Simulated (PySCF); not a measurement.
# BrH7P2Si2: core binding energies at several levels of theory

Aim: compute the core binding energies of BrH7P2Si2 (`P[SiH2]P[SiH2]Br`) at several levels, and see how far they spread and what each costs.

The runs use PySCF 2.14.0, with density-fitted response routines of our own; the level of theory stands in each step. All values are computed, except where a source is named. Atoms are numbered from 0 throughout.

## 1. Starting geometry

12 atoms, charge 0, multiplicity 1; geometry from: GFN2-xTB. The atoms were then displaced at random by about 0.01 Å, so the start is not that level's minimum.

Bonds of the start (Å): P0–Si1 2.22, Si1–P2 2.24, P2–Si3 2.26, Si3–Br4 2.20, P0–H5 1.39, P0–H6 1.39, Si1–H7 1.44, Si1–H8 1.49, P2–H9 1.36, Si3–H10 1.47, Si3–H11 1.43.

## 2. Relaxing the molecule at PBE0-D3(BJ)/def2-SVP

Job settings and geometry (Å):

```
{"job": {"xc": "PBE0", "basis": "def2-SVP", "d3": "d3bj", "grid": 1, "shake": 0.01, "kind": "geom"}, "charge": 0, "multiplicity": 1}
P     -1.975020     1.033500     0.000670
Si    -1.070560    -0.925960     0.520760
P      0.605410    -1.443440    -0.880140
Si     1.990900     0.325630    -0.682610
Br     2.643930     0.374920     1.413890
H     -2.979140     0.973720     0.964090
H     -1.159330     1.809440     0.815350
H     -2.052050    -1.962570     0.304930
H     -0.512440    -1.000240     1.896970
H      0.026810    -0.981430    -2.015520
H      1.357680     1.640910    -0.872490
H      3.163490     0.127240    -1.474920
```

The run is started by

```bash
> OMP_NUM_THREADS=1 python probes_run.py task.json out
```

One launch serves the whole session: the jobs run in the order shown.

Output:

```text
step   0  E = -3838.61125369  max force = 0.030147
step   1  E = -3838.61975828  max force = 0.006975
step   2  E = -3838.62050441  max force = 0.001410
step   3  E = -3838.62067069  max force = 0.000790
step   4  E = -3838.62082569  max force = 0.001449
step   5  E = -3838.62056248  max force = 0.003072
step   6  E = -3838.62095887  max force = 0.001850
step   7  E = -3838.62102541  max force = 0.001444
step   8  E = -3838.62109856  max force = 0.000919
step   9  E = -3838.62111794  max force = 0.000440
step  10  E = -3838.62112538  max force = 0.000163
optimisation converged
```

Wall time 2.1 min (1 thread of Arm Neoverse V1, shared host); peak memory 0.6 GiB.

Step by step: (the energy doesn't fall at every step)

| step | energy from step 0 (eV) | largest force component (eV/Å) |
| --- | --- | --- |
| 0 | 0.0000 | 1.5502 |
| 1 | -0.2314 | 0.3587 |
| 2 | -0.2517 | 0.0725 |
| 3 | -0.2562 | 0.0406 |
| 4 | -0.2605 | 0.0745 |
| 5 | -0.2533 | 0.1580 |
| 6 | -0.2641 | 0.0951 |
| 7 | -0.2659 | 0.0743 |
| 8 | -0.2679 | 0.0473 |
| 9 | -0.2684 | 0.0226 |
| 10 | -0.2686 | 0.0084 |

Distances of close pairs at the start and the end, largest changes first:

| bond | before (Å) | after (Å) | change (Å) |
| --- | --- | --- | --- |
| P2–H9 | 1.355 | 1.432 | +0.077 |
| Si3–H11 | 1.429 | 1.489 | +0.060 |
| Si1–H7 | 1.444 | 1.495 | +0.051 |
| P0–Si1 | 2.220 | 2.269 | +0.050 |
| P0–H6 | 1.390 | 1.429 | +0.039 |
| Si3–Br4 | 2.196 | 2.235 | +0.039 |
| P0–H5 | 1.393 | 1.430 | +0.037 |
| Si1–P2 | 2.245 | 2.272 | +0.027 |

The final coordinates are the input of the step that follows.

| at the end point | value |
| --- | --- |
| point group (found at 0.08 Å tolerance) | C1 |
| rotational constants (GHz, main isotopes) | 1.495, 0.747, 0.609 |
| dipole moment (D) | 0.86 |

## 3. Core holes by ΔSCF: SCAN, X2C

Job settings and geometry (Å):

```
{"job": {"kind": "xps"}, "charge": 0, "multiplicity": 1}
P      0.435893     1.535684     1.413017
Si     1.112398    -0.603815     1.752776
P      2.878012    -1.222220     0.463513
Si     4.050448     0.689796     0.675518
Br     4.439544     0.999867     2.854741
H     -0.567384     1.447653     2.428604
H      1.415962     2.079659     2.299217
H     -0.016756    -1.497736     1.353247
H      1.489769    -0.896739     3.166379
H      2.276175    -0.809866    -0.768760
H      3.329643     1.898679     0.180326
H      5.366163     0.573145    -0.012728
```

With the program's defaults for keys left out, this is: delta-SCF UKS SCAN, pcX-2 on the ionised atom, pcseg-1 elsewhere, spin-free X2C.

Output:

```text
ground state, core basis on atom 0 (P), 176 functions
  cycle   1  E = -3867.25082869  |g| = 2.88e-01
  cycle   2  E = -3867.23882392  |g| = 3.34e-01
  cycle   3  E = -3867.27722499  |g| = 5.46e-02
  cycle   4  E = -3867.27820582  |g| = 2.53e-02
  cycle   5  E = -3867.27841211  |g| = 4.92e-03
  cycle   6  E = -3867.27841612  |g| = 1.32e-03
  cycle   7  E = -3867.27841753  |g| = 4.64e-04
  E(ground) = -3867.50252606 Eh
hole in P 1s of atom 0
  cycle   1  E = -3787.11273971  |g| = 4.72e+00
  cycle   2  E = -3783.03303562  |g| = 3.04e+00
  cycle   3  E = -3769.60379799  |g| = 3.28e+00
  cycle   4  E = -3788.01684524  |g| = 5.77e-01
  cycle   5  E = -3787.92956531  |g| = 6.92e-01
  cycle   6  E = -3788.26966987  |g| = 5.81e-02
  cycle   7  E = -3788.27063745  |g| = 4.90e-02
  cycle   8  E = -3788.27221947  |g| = 5.96e-03
  cycle   9  E = -3788.27224011  |g| = 2.73e-03
  cycle  10  E = -3788.27224536  |g| = 6.94e-04
  cycle  11  E = -3788.27224538  |g| = 2.58e-04
  E(ion) = -3788.49698521 Eh   <S^2> = 0.7521   hole on atom = 1.000   binding energy = 2149.850 eV
hole in P 2p of atom 0
  cycle   1  E = -3861.85035874  |g| = 1.38e+00
  cycle   2  E = -3858.31645328  |g| = 2.27e+00
  cycle   3  E = -3861.87345771  |g| = 6.62e-01
  cycle   4  E = -3862.22705327  |g| = 1.84e-01
  cycle   5  E = -3862.23900523  |g| = 1.16e-01
  cycle   6  E = -3862.24867146  |g| = 3.07e-02
  cycle   7  E = -3862.24930088  |g| = 1.32e-02
  cycle   8  E = -3862.24943636  |g| = 3.92e-03
  cycle   9  E = -3862.24944817  |g| = 1.34e-03
  cycle  10  E = -3862.24945092  |g| = 6.96e-04
  cycle  11  E = -3862.24945125  |g| = 2.95e-04
  E(ion) = -3862.48461360 Eh   <S^2> = 0.7539   hole on atom = 1.002   binding energy = 136.544 eV
  2p3/2 = 136.310 eV   2p1/2 = 137.201 eV
ground state, core basis on atom 1 (Si), 176 functions
  cycle   1  E = -3867.25764659  |g| = 2.88e-01
  cycle   2  E = -3867.25735689  |g| = 5.34e-02
  cycle   3  E = -3867.25691184  |g| = 5.87e-02
  cycle   4  E = -3867.25823249  |g| = 8.54e-03
  cycle   5  E = -3867.25825691  |g| = 2.03e-03
  cycle   6  E = -3867.25825945  |g| = 2.04e-04
  E(ground) = -3867.47076408 Eh
hole in Si 1s of atom 1
  cycle   1  E = -3798.30770322  |g| = 4.35e+00
  cycle   2  E = -3797.84943096  |g| = 2.36e+00
  cycle   3  E = -3798.36386894  |g| = 1.11e+00
  cycle   4  E = -3799.25255050  |g| = 4.24e-01
  cycle   5  E = -3799.38627826  |g| = 8.83e-02
  cycle   6  E = -3799.38937614  |g| = 5.42e-02
  cycle   7  E = -3799.39158307  |g| = 1.27e-02
  cycle   8  E = -3799.39169877  |g| = 3.52e-03
  cycle   9  E = -3799.39170689  |g| = 1.59e-03
  cycle  10  E = -3799.39170671  |g| = 4.49e-04
  E(ion) = -3799.61221957 Eh   <S^2> = 0.7530   hole on atom = 1.000   binding energy = 1846.525 eV
hole in Si 2p of atom 1
  cycle   1  E = -3862.96727060  |g| = 1.24e+00
  cycle   2  E = -3862.40416972  |g| = 1.38e+00
  cycle   3  E = -3863.18533859  |g| = 3.97e-01
  cycle   4  E = -3863.30198143  |g| = 1.32e-01
  cycle   5  E = -3863.31433206  |g| = 3.97e-02
  cycle   6  E = -3863.31544733  |g| = 1.20e-02
  cycle   7  E = -3863.31555046  |g| = 3.30e-03
  cycle   8  E = -3863.31555950  |g| = 1.41e-03
  cycle   9  E = -3863.31556068  |g| = 5.72e-04
  cycle  10  E = -3863.31556070  |g| = 2.31e-04
  E(ion) = -3863.53923623 Eh   <S^2> = 0.7538   hole on atom = 1.002   binding energy = 106.982 eV
  2p3/2 = 106.762 eV   2p1/2 = 107.385 eV
ground state, core basis on atom 2 (P), 176 functions
  cycle   1  E = -3867.27769430  |g| = 3.40e-01
  cycle   2  E = -3867.27727643  |g| = 5.10e-02
  cycle   3  E = -3867.27623140  |g| = 7.65e-02
  cycle   4  E = -3867.27823092  |g| = 3.98e-03
  cycle   5  E = -3867.27823296  |g| = 1.49e-03
  cycle   6  E = -3867.27823315  |g| = 2.10e-04
  E(ground) = -3867.50268963 Eh
hole in P 1s of atom 2
  cycle   1  E = -3787.11120342  |g| = 4.72e+00
  cycle   2  E = -3785.00024082  |g| = 2.69e+00
  cycle   3  E = -3775.31177018  |g| = 2.83e+00
  cycle   4  E = -3788.20221993  |g| = 3.16e-01
  cycle   5  E = -3788.23123869  |g| = 2.79e-01
  cycle   6  E = -3788.28186502  |g| = 5.43e-02
  cycle   7  E = -3788.28355795  |g| = 2.16e-02
  cycle   8  E = -3788.28386946  |g| = 5.38e-03
  cycle   9  E = -3788.28389069  |g| = 1.75e-03
  cycle  10  E = -3788.28389064  |g| = 4.32e-04
  E(ion) = -3788.50792714 Eh   <S^2> = 0.7521   hole on atom = 1.000   binding energy = 2149.557 eV
hole in P 2p of atom 2
  cycle   1  E = -3861.84800075  |g| = 1.39e+00
  cycle   2  E = -3859.66529600  |g| = 1.89e+00
  cycle   3  E = -3861.76475815  |g| = 7.44e-01
  cycle   4  E = -3862.25246618  |g| = 1.12e-01
  cycle   5  E = -3862.25521123  |g| = 7.40e-02
  cycle   6  E = -3862.25855481  |g| = 2.78e-02
  cycle   7  E = -3862.25903382  |g| = 6.76e-03
  cycle   8  E = -3862.25906225  |g| = 3.41e-03
  cycle   9  E = -3862.25907365  |g| = 8.98e-04
  cycle  10  E = -3862.25907255  |g| = 5.71e-04
  cycle  11  E = -3862.25907538  |g| = 1.84e-04
  E(ion) = -3862.49330780 Eh   <S^2> = 0.7539   hole on atom = 1.002   binding energy = 136.312 eV
  2p3/2 = 136.067 eV   2p1/2 = 136.957 eV
ground state, core basis on atom 3 (Si), 176 functions
  cycle   1  E = -3867.26118578  |g| = 2.89e-01
  cycle   2  E = -3867.26073957  |g| = 5.86e-02
  cycle   3  E = -3867.25994016  |g| = 6.89e-02
  cycle   4  E = -3867.26177021  |g| = 8.41e-03
  cycle   5  E = -3867.26179006  |g| = 9.87e-04
  cycle   6  E = -3867.26179151  |g| = 1.94e-04
  E(ground) = -3867.47270055 Eh
hole in Si 1s of atom 3
  cycle   1  E = -3798.28366275  |g| = 4.35e+00
  cycle   2  E = -3796.27822327  |g| = 2.69e+00
  cycle   3  E = -3789.53995065  |g| = 2.86e+00
  cycle   4  E = -3799.10735477  |g| = 6.02e-01
  cycle   5  E = -3799.15016966  |g| = 5.47e-01
  cycle   6  E = -3799.35721913  |g| = 7.99e-02
  cycle   7  E = -3799.36124474  |g| = 3.69e-02
  cycle   8  E = -3799.36223037  |g| = 1.37e-02
  cycle   9  E = -3799.36236323  |g| = 4.32e-03
  cycle  10  E = -3799.36237758  |g| = 1.15e-03
  cycle  11  E = -3799.36237925  |g| = 3.37e-04
  E(ion) = -3799.57881228 Eh   <S^2> = 0.7529   hole on atom = 1.000   binding energy = 1847.487 eV
hole in Si 2p of atom 3
  cycle   1  E = -3862.94330061  |g| = 1.24e+00
  cycle   2  E = -3860.95467696  |g| = 1.82e+00
  cycle   3  E = -3862.96635246  |g| = 6.03e-01
  cycle   4  E = -3863.27798836  |g| = 1.11e-01
  cycle   5  E = -3863.28315764  |g| = 7.30e-02
  cycle   6  E = -3863.28679442  |g| = 2.04e-02
  cycle   7  E = -3863.28707350  |g| = 7.45e-03
  cycle   8  E = -3863.28711899  |g| = 1.75e-03
  cycle   9  E = -3863.28711958  |g| = 5.24e-04
  cycle  10  E = -3863.28712054  |g| = 2.27e-04
  E(ion) = -3863.50633349 Eh   <S^2> = 0.7524   hole on atom = 1.003   binding energy = 107.930 eV
  2p3/2 = 107.667 eV   2p1/2 = 108.293 eV
```

Wall time 60 s (1 thread of Arm Neoverse V1, shared host); peak memory 0.63 GiB.

The holes in one table. −ε is the ground-state orbital energy:

| hole | stands for | environment | ΔSCF (eV; 2p as the shell's mean) | −ε (eV) | ⟨S²⟩ |
| --- | --- | --- | --- | --- | --- |
| P1s on P0 | P0 | phosphorus bonded to Si, 2 H | 2149.85 | 2092.9 | 0.752 |
| P2p on P0 | P0 | phosphorus bonded to Si, 2 H | 136.61 | 125.9 | 0.754 |
| Si1s on Si1 | Si1 | silicon bonded to 2 P, 2 H | 1846.53 | 1794.0 | 0.753 |
| Si2p on Si1 | Si1 | silicon bonded to 2 P, 2 H | 106.97 | 96.8 | 0.754 |
| P1s on P2 | P2 | phosphorus bonded to 2 Si, H | 2149.56 | 2092.9 | 0.752 |
| P2p on P2 | P2 | phosphorus bonded to 2 Si, H | 136.36 | 125.9 | 0.754 |
| Si1s on Si3 | Si3 | silicon bonded to Br, P, 2 H | 1847.49 | 1794.8 | 0.753 |
| Si2p on Si3 | Si3 | silicon bonded to Br, P, 2 H | 107.88 | 97.5 | 0.752 |

With the spin-orbit splitting: P0 2p3/2 136.31, 2p1/2 137.20 eV; Si1 2p3/2 106.76, 2p1/2 107.38 eV; P2 2p3/2 136.07, 2p1/2 136.96 eV; Si3 2p3/2 107.67, 2p1/2 108.29 eV. The table gives each 2p level as the mean over the whole 2p shell (two parts 2p3/2, one part 2p1/2), which differs a little from the single hole in the log.

## 4. X-ray photoelectron lines: B3LYP, X2C

Same as in step 3 but for these lines:

```diff
@@ -1,2 +1,2 @@
-{"job": {"kind": "xps"}, "charge": 0, "multiplicity": 1}
+{"job": {"kind": "xps", "xc": "B3LYP"}, "charge": 0, "multiplicity": 1}
 P      0.435893     1.535684     1.413017
```

Method: delta-SCF UKS B3LYP, pcX-2 on the ionised atom, pcseg-1 elsewhere, spin-free X2C.

Output:

```text
ground state, core basis on atom 0 (P), 176 functions
  cycle   1  E = -3867.34365032  |g| = 2.81e-01
  cycle   2  E = -3867.33541399  |g| = 3.22e-01
  cycle   3  E = -3867.37032527  |g| = 3.48e-02
  cycle   4  E = -3867.37068441  |g| = 1.61e-02
  cycle   5  E = -3867.37077066  |g| = 2.78e-03
  cycle   6  E = -3867.37077173  |g| = 7.75e-04
  cycle   7  E = -3867.37077249  |g| = 1.80e-04
  E(ground) = -3867.37560094 Eh
hole in P 1s of atom 0
  cycle   1  E = -3787.27748069  |g| = 4.76e+00
  cycle   2  E = -3785.27487540  |g| = 2.69e+00
  cycle   3  E = -3777.81278323  |g| = 2.51e+00
  cycle   4  E = -3787.95286156  |g| = 7.15e-01
  cycle   5  E = -3788.19699717  |g| = 5.59e-01
  cycle   6  E = -3788.42562264  |g| = 8.29e-02
  cycle   7  E = -3788.42958313  |g| = 2.68e-02
  cycle   8  E = -3788.42997092  |g| = 9.75e-03
  cycle   9  E = -3788.43003694  |g| = 3.73e-03
  cycle  10  E = -3788.43004490  |g| = 1.12e-03
  cycle  11  E = -3788.43004419  |g| = 2.08e-04
  E(ion) = -3788.43488058 Eh   <S^2> = 0.7518   hole on atom = 1.000   binding energy = 2148.086 eV
hole in P 2p of atom 0
  cycle   1  E = -3861.96917319  |g| = 1.37e+00
  cycle   2  E = -3861.15714971  |g| = 1.53e+00
  cycle   3  E = -3862.22707346  |g| = 3.98e-01
  cycle   4  E = -3862.34775767  |g| = 1.29e-01
  cycle   5  E = -3862.35760824  |g| = 5.43e-02
  cycle   6  E = -3862.35962962  |g| = 1.06e-02
  cycle   7  E = -3862.35971556  |g| = 3.85e-03
  cycle   8  E = -3862.35972501  |g| = 7.87e-04
  cycle   9  E = -3862.35972525  |g| = 3.16e-04
  E(ion) = -3862.36459506 Eh   <S^2> = 0.7524   hole on atom = 1.002   binding energy = 136.356 eV
  2p3/2 = 136.120 eV   2p1/2 = 137.005 eV
ground state, core basis on atom 1 (Si), 176 functions
  cycle   1  E = -3867.34121094  |g| = 1.63e-01
  cycle   2  E = -3867.34127582  |g| = 3.29e-02
  cycle   3  E = -3867.34129608  |g| = 2.15e-02
  cycle   4  E = -3867.34139884  |g| = 4.61e-03
  cycle   5  E = -3867.34140242  |g| = 3.87e-04
  E(ground) = -3867.34613464 Eh
hole in Si 1s of atom 1
  cycle   1  E = -3798.43119594  |g| = 4.39e+00
  cycle   2  E = -3798.35157996  |g| = 2.21e+00
  cycle   3  E = -3798.92842439  |g| = 9.10e-01
  cycle   4  E = -3799.44582550  |g| = 3.50e-01
  cycle   5  E = -3799.53489468  |g| = 4.83e-02
  cycle   6  E = -3799.53579915  |g| = 2.77e-02
  cycle   7  E = -3799.53636238  |g| = 5.08e-03
  cycle   8  E = -3799.53637585  |g| = 1.15e-03
  cycle   9  E = -3799.53637720  |g| = 3.54e-04
  E(ion) = -3799.54115995 Eh   <S^2> = 0.7521   hole on atom = 1.000   binding energy = 1845.067 eV
hole in Si 2p of atom 1
  cycle   1  E = -3863.06021968  |g| = 1.23e+00
  cycle   2  E = -3862.76801436  |g| = 1.23e+00
  cycle   3  E = -3863.34895213  |g| = 2.88e-01
  cycle   4  E = -3863.40835152  |g| = 8.87e-02
  cycle   5  E = -3863.41388853  |g| = 2.11e-02
  cycle   6  E = -3863.41420224  |g| = 4.52e-03
  cycle   7  E = -3863.41421911  |g| = 1.10e-03
  cycle   8  E = -3863.41421958  |g| = 5.28e-04
  cycle   9  E = -3863.41421830  |g| = 1.44e-04
  E(ion) = -3863.41897029 Eh   <S^2> = 0.7536   hole on atom = 1.002   binding energy = 106.864 eV
  2p3/2 = 106.636 eV   2p1/2 = 107.255 eV
ground state, core basis on atom 2 (P), 176 functions
  cycle   1  E = -3867.36990730  |g| = 1.91e-01
  cycle   2  E = -3867.36998308  |g| = 3.20e-02
  cycle   3  E = -3867.36999122  |g| = 2.13e-02
  cycle   4  E = -3867.37009996  |g| = 4.95e-03
  cycle   5  E = -3867.37010918  |g| = 4.76e-04
  E(ground) = -3867.37511352 Eh
hole in P 1s of atom 2
  cycle   1  E = -3787.27608443  |g| = 4.76e+00
  cycle   2  E = -3785.63957285  |g| = 2.61e+00
  cycle   3  E = -3779.22704941  |g| = 2.50e+00
  cycle   4  E = -3788.35715222  |g| = 2.87e-01
  cycle   5  E = -3788.42497481  |g| = 1.62e-01
  cycle   6  E = -3788.44109881  |g| = 4.61e-02
  cycle   7  E = -3788.44244918  |g| = 1.42e-02
  cycle   8  E = -3788.44257651  |g| = 3.20e-03
  cycle   9  E = -3788.44258322  |g| = 8.27e-04
  cycle  10  E = -3788.44258507  |g| = 2.91e-04
  E(ion) = -3788.44765378 Eh   <S^2> = 0.7518   hole on atom = 1.000   binding energy = 2147.726 eV
hole in P 2p of atom 2
  cycle   1  E = -3861.96714183  |g| = 1.38e+00
  cycle   2  E = -3860.95497832  |g| = 1.65e+00
  cycle   3  E = -3862.20495776  |g| = 4.34e-01
  cycle   4  E = -3862.35948563  |g| = 1.30e-01
  cycle   5  E = -3862.36942442  |g| = 3.89e-02
  cycle   6  E = -3862.37043384  |g| = 1.12e-02
  cycle   7  E = -3862.37051419  |g| = 3.32e-03
  cycle   8  E = -3862.37051974  |g| = 1.24e-03
  cycle   9  E = -3862.37052171  |g| = 2.39e-04
  E(ion) = -3862.37558931 Eh   <S^2> = 0.7526   hole on atom = 1.002   binding energy = 136.044 eV
  2p3/2 = 135.800 eV   2p1/2 = 136.683 eV
ground state, core basis on atom 3 (Si), 176 functions
  cycle   1  E = -3867.34447192  |g| = 1.64e-01
  cycle   2  E = -3867.34452272  |g| = 3.72e-02
  cycle   3  E = -3867.34453010  |g| = 2.61e-02
  cycle   4  E = -3867.34468177  |g| = 6.17e-03
  cycle   5  E = -3867.34470181  |g| = 4.31e-04
  cycle   6  E = -3867.34470076  |g| = 9.18e-05
  E(ground) = -3867.34822843 Eh
hole in Si 1s of atom 3
  cycle   1  E = -3798.40479334  |g| = 4.39e+00
  cycle   2  E = -3796.79400189  |g| = 2.57e+00
  cycle   3  E = -3792.38888071  |g| = 2.30e+00
  cycle   4  E = -3798.24413548  |g| = 8.43e-01
  cycle   5  E = -3799.21944860  |g| = 5.86e-01
  cycle   6  E = -3799.42980192  |g| = 2.79e-01
  cycle   7  E = -3799.47965030  |g| = 1.58e-01
  cycle   8  E = -3799.50244222  |g| = 4.56e-02
  cycle   9  E = -3799.50410496  |g| = 1.41e-02
  cycle  10  E = -3799.50425803  |g| = 3.90e-03
  cycle  11  E = -3799.50426857  |g| = 8.44e-04
  cycle  12  E = -3799.50426845  |g| = 2.23e-04
  E(ion) = -3799.50781488 Eh   <S^2> = 0.7521   hole on atom = 1.000   binding energy = 1846.032 eV
hole in Si 2p of atom 3
  cycle   1  E = -3863.03484222  |g| = 1.23e+00
  cycle   2  E = -3861.68946268  |g| = 1.66e+00
  cycle   3  E = -3863.19129341  |g| = 4.73e-01
  cycle   4  E = -3863.37726175  |g| = 9.43e-02
  cycle   5  E = -3863.38210308  |g| = 4.69e-02
  cycle   6  E = -3863.38348568  |g| = 1.23e-02
  cycle   7  E = -3863.38358219  |g| = 3.72e-03
  cycle   8  E = -3863.38359197  |g| = 9.42e-04
  cycle   9  E = -3863.38359469  |g| = 2.65e-04
  E(ion) = -3863.38710681 Eh   <S^2> = 0.7533   hole on atom = 1.002   binding energy = 107.788 eV
  2p3/2 = 107.518 eV   2p1/2 = 108.141 eV
```

Run time: 1.9 min. Hardware: 1 thread of Arm Neoverse V1, shared host; peak memory 0.82 GiB.

The holes in one table. −ε is the ground-state orbital energy:

| hole | stands for | environment | ΔSCF (eV; 2p as the shell's mean) | −ε (eV) | ⟨S²⟩ |
| --- | --- | --- | --- | --- | --- |
| P1s on P0 | P0 | phosphorus bonded to Si, 2 H | 2148.09 | 2102.3 | 0.752 |
| P2p on P0 | P0 | phosphorus bonded to Si, 2 H | 136.41 | 128.1 | 0.752 |
| Si1s on Si1 | Si1 | silicon bonded to 2 P, 2 H | 1845.07 | 1803.5 | 0.752 |
| Si2p on Si1 | Si1 | silicon bonded to 2 P, 2 H | 106.84 | 99.4 | 0.754 |
| P1s on P2 | P2 | phosphorus bonded to 2 Si, H | 2147.73 | 2102.4 | 0.752 |
| P2p on P2 | P2 | phosphorus bonded to 2 Si, H | 136.09 | 128.1 | 0.753 |
| Si1s on Si3 | Si3 | silicon bonded to Br, P, 2 H | 1846.03 | 1804.3 | 0.752 |
| Si2p on Si3 | Si3 | silicon bonded to Br, P, 2 H | 107.73 | 100.1 | 0.753 |

With the spin-orbit splitting: P0 2p3/2 136.12, 2p1/2 137.00 eV; Si1 2p3/2 106.64, 2p1/2 107.25 eV; P2 2p3/2 135.80, 2p1/2 136.68 eV; Si3 2p3/2 107.52, 2p1/2 108.14 eV. The table gives each 2p level as the mean over the whole 2p shell (two parts 2p3/2, one part 2p1/2), which differs a little from the single hole in the log.

(Part 1 of 4 ends here.)
